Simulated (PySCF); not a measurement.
**NEVPT2(6,6)/6-31G(d) (spherical functions) run of B2SiH5Br (SMILES BB[SiH2]Br)**

Aim: the vertical ionisation energy of B2SiH5Br at NEVPT2(6,6)/6-31G* (spherical functions), from 2 runs. The job is set up through a Python script.

The calculation is run with PySCF 2.14.0.

4 further runs of the same task are left out: 1 that didn't finish, 3 set aside as unsound or not needed.

### Step 1. The molecule

The species is B2SiH5Br (9 atoms), meant as a singlet with charge 0. SMILES: `BB[SiH2]Br`. Geometry: relaxed at GFN2-xTB. This is one conformer, not always the lowest.

Bond lengths: B1–B2 1.595 Å, B2–Si3 1.960 Å, Si3–Br4 2.251 Å, B1–H5 1.176 Å, B1–H6 1.174 Å, B2–H7 1.174 Å, Si3–H8 1.468 Å, Si3–H9 1.467 Å. Some angles: B1–B2–Si3 117.9°, B2–Si3–Br4 107.1°, B1–B2–H7 127.1°, Si3–B2–H7 115.0°, B2–B1–H5 122.1°, B2–B1–H6 123.7°, B2–Si3–H8 117.7°, B2–Si3–H9 120.6°, Br4–Si3–H8 102.1°, Br4–Si3–H9 100.8°.

### Step 2. The energy at NEVPT2(6,6)/6-31G(d) (spherical functions)

run.py reads:

```python
import numpy
from pyscf import gto, scf, mp, mcscf, mrpt

system = gto.M(
    atom='''
B     -0.312820     1.523660    -0.872530
B      0.327060     0.064470    -0.798740
Si     0.262580    -0.880600     0.917150
Br    -1.150610    -2.614050     0.664300
H      0.305380     2.490320    -0.615520
H     -1.446390     1.727010    -1.101190
H      0.834270    -0.530850    -1.674530
H      1.487310    -1.546500     1.376890
H     -0.306790    -0.233460     2.104180
''',
    spin=0,
    charge=0,
    max_memory=1860,
    verbose=3,
    basis='6-31g*',
)

hf = scf.RHF(system)
hf.conv_tol = 1e-10
hf.kernel()
if not hf.converged:
    hf = hf.newton().run(hf.mo_coeff, hf.mo_occ)

pt = mp.MP2(scf.addons.convert_to_uhf(hf)).run()
noons, natorbs = mcscf.addons.make_natural_orbitals(pt)
print('natural occupations', numpy.round(noons[:40], 4))
cas = mcscf.CASSCF(hf, 6, 6)
cas.fix_spin_(ss=0.0)
cas.natorb = True
cas.kernel(natorbs)
e_pt2 = mrpt.NEVPT(cas).kernel()
etot = cas.e_tot + e_pt2
print('E(%s) = %.9f' % ('NEVPT2', etot))
```

Command:

```bash
$ OMP_NUM_THREADS=1 python run.py
```

Output:

```text
converged SCF energy = -2913.27877740483
E(UMP2) = -2913.78977845221  E_corr = -0.511001047375397
E(SCS-UMP2) = -2913.77477846473  E_corr = -0.496001059902281
natural occupations [2.     2.     2.     2.     2.     2.     1.9999 1.9998 1.9998 1.9997
 1.9996 1.9996 1.9996 1.9995 1.9995 1.9994 1.9958 1.9958 1.9958 1.9958
 1.9958 1.9884 1.9826 1.9809 1.9782 1.9774 1.9759 1.9689 1.9678 1.9671
 1.9628 1.9579 0.0273 0.0195 0.0195 0.0167 0.0159 0.0148 0.0144 0.0143]
CASSCF energy = -2913.31312082497
CASCI E = -2913.31312082497  E(CI) = -7.47288729274260  S^2 = 0.0000000
Sr    (-1)',   E = -0.00794335142369
Si    (+1)',   E = -0.00071280134516
Sijrs (0)  ,   E = -0.30984512605809
Sijr  (+1) ,   E = -0.02799669650378
Srsi  (-1) ,   E = -0.06060895572250
Srs   (-2) ,   E = -0.02368116709289
Sij   (+2) ,   E = -0.00212835133204
Sir   (0)' ,   E = -0.03758510800809
Nevpt2 Energy = -0.470501557486234
E(NEVPT2) = -2913.783622382
```

Run time: 53 s. Hardware: 1 thread of Intel Xeon Platinum 8488C (Sapphire Rapids), shared host; peak memory 0.35 GiB.

### Step 3. The doublet cation

calc.py reads:

```python
import numpy
from pyscf import gto, scf, mp, mcscf, mrpt

molecule = gto.M(
    atom='''
B   -0.312820   1.523660  -0.872530
B    0.327060   0.064470  -0.798740
Si   0.262580  -0.880600   0.917150
Br  -1.150610  -2.614050   0.664300
H    0.305380   2.490320  -0.615520
H   -1.446390   1.727010  -1.101190
H    0.834270  -0.530850  -1.674530
H    1.487310  -1.546500   1.376890
H   -0.306790  -0.233460   2.104180
''',
    spin=1,
    verbose=4,
    basis='6-31g*',
    charge=1,
    max_memory=1860,
)

calc0 = scf.ROHF(molecule)
calc0.conv_tol = 1e-10
calc0.kernel()
if not calc0.converged:
    calc0 = calc0.newton().run(calc0.mo_coeff, calc0.mo_occ)

pt = mp.MP2(scf.addons.convert_to_uhf(calc0)).run()
noons, natorbs = mcscf.addons.make_natural_orbitals(pt)
print('natural occupations', numpy.round(noons[:40], 4))
cas = mcscf.CASSCF(calc0, 6, 5)
cas.fix_spin_(ss=0.75)
cas.natorb = True
cas.kernel(natorbs)
e_pt2 = mrpt.NEVPT(cas).kernel()
etot = cas.e_tot + e_pt2
print('Final energy', etot)
```

Command:

```bash
$ OMP_NUM_THREADS=1 python calc.py
```

Output:

```text
PySCF version 2.14.0

[... 82 lines left out ...]
SCF not converged.
SCF energy = -2912.90536270404
[... 45 lines left out ...]
converged SCF energy = -2912.92270530219
[... 34 lines left out ...]
sorting_mo_energy = False
[... 86 lines left out ...]
1-step CASSCF converged in  36 macro (692 JK 137 micro) steps
[... 2 lines left out ...]
Natural orbital (expansion on meta-Lowdin AOs) in CAS space
[... 104 lines left out ...]
CASSCF energy = -2912.95076115672
[... 6 lines left out ...]
Natural orbital (expansion on meta-Lowdin AOs) in CAS space
[... 74 lines left out ...]
3 Br 3dx2-y2    -0.00010
3 Br 4dxy        0.33700
3 Br 4dyz        0.16358
3 Br 4dz^2      -0.20679
3 Br 4dxz        0.10977
3 Br 4dx2-y2    -0.03866
3 Br 5dxy        0.06599
3 Br 5dyz        0.02897
3 Br 5dz^2      -0.04115
3 Br 5dxz        0.01907
3 Br 5dx2-y2    -0.00823
4 H 1s           0.03957
4 H 2s          -0.00613
5 H 1s          -0.03904
5 H 2s           0.01006
6 H 1s          -0.04348
6 H 2s          -0.00766
7 H 1s           0.20683
7 H 2s           0.03615
8 H 1s           0.13435
8 H 2s           0.01996
<CAS-nat-orb|mo-hf>  30     26       0.84216642
<CAS-nat-orb|mo-hf>  31     23      -0.42619021
<CAS-nat-orb|mo-hf>  31     29       0.55675604
<CAS-nat-orb|mo-hf>  31     31      -0.55413268
<CAS-nat-orb|mo-hf>  32     32      -0.98705378
<CAS-nat-orb|mo-hf>  33     33      -0.66376024
<CAS-nat-orb|mo-hf>  34     36      -0.51973823
<CAS-nat-orb|mo-hf>  35     35       0.43471730
<CAS-nat-orb|mo-hf>  35     38       0.40682939
Sr    (-1)',   E = -0.00796411950028
Si    (+1)',   E = -0.00438579965687
Sijrs (0)  ,   E = -0.31081708112114
Sijr  (+1) ,   E = -0.03124385176875
Srsi  (-1) ,   E = -0.05018944275384
Srs   (-2) ,   E = -0.01591349348471
Sij   (+2) ,   E = -0.00207835332691
Sir   (0)' ,   E = -0.04520725981699
Nevpt2 Energy = -0.467799401429487
Final energy -2913.4185605581542
```

Wall time 65 s (1 thread of Intel Xeon Platinum 8488C (Sapphire Rapids), shared host); peak memory 0.39 GiB.

### Step 4. Results

Level: NEVPT2(6,6)/6-31G* (spherical functions).

| quantity | value |
| --- | --- |
| singlet B2SiH5Br: total energy | -2913.78362 Eh |
| singlet B2SiH5Br: dipole moment (Hartree–Fock density) | 2.98 D |
| singlet B2SiH5Br: HOMO energy (Hartree–Fock orbitals) | -10.72 eV |
| singlet B2SiH5Br: LUMO energy (Hartree–Fock orbitals) | 0.95 eV |
| singlet B2SiH5Br: HOMO–LUMO gap (Hartree–Fock orbitals) | 11.67 eV |
| doublet cation: total energy | -2913.41856 Eh |
| vertical ionisation energy (to the doublet cation) | 9.934 eV |

What this shows: The vertical ionisation energy comes to 9.93 eV (958 kJ/mol). Mulliken charges (singlet B2SiH5Br) of the mean-field density run from -0.40 on Br4 to +0.68 on Si3; they depend strongly on the basis.
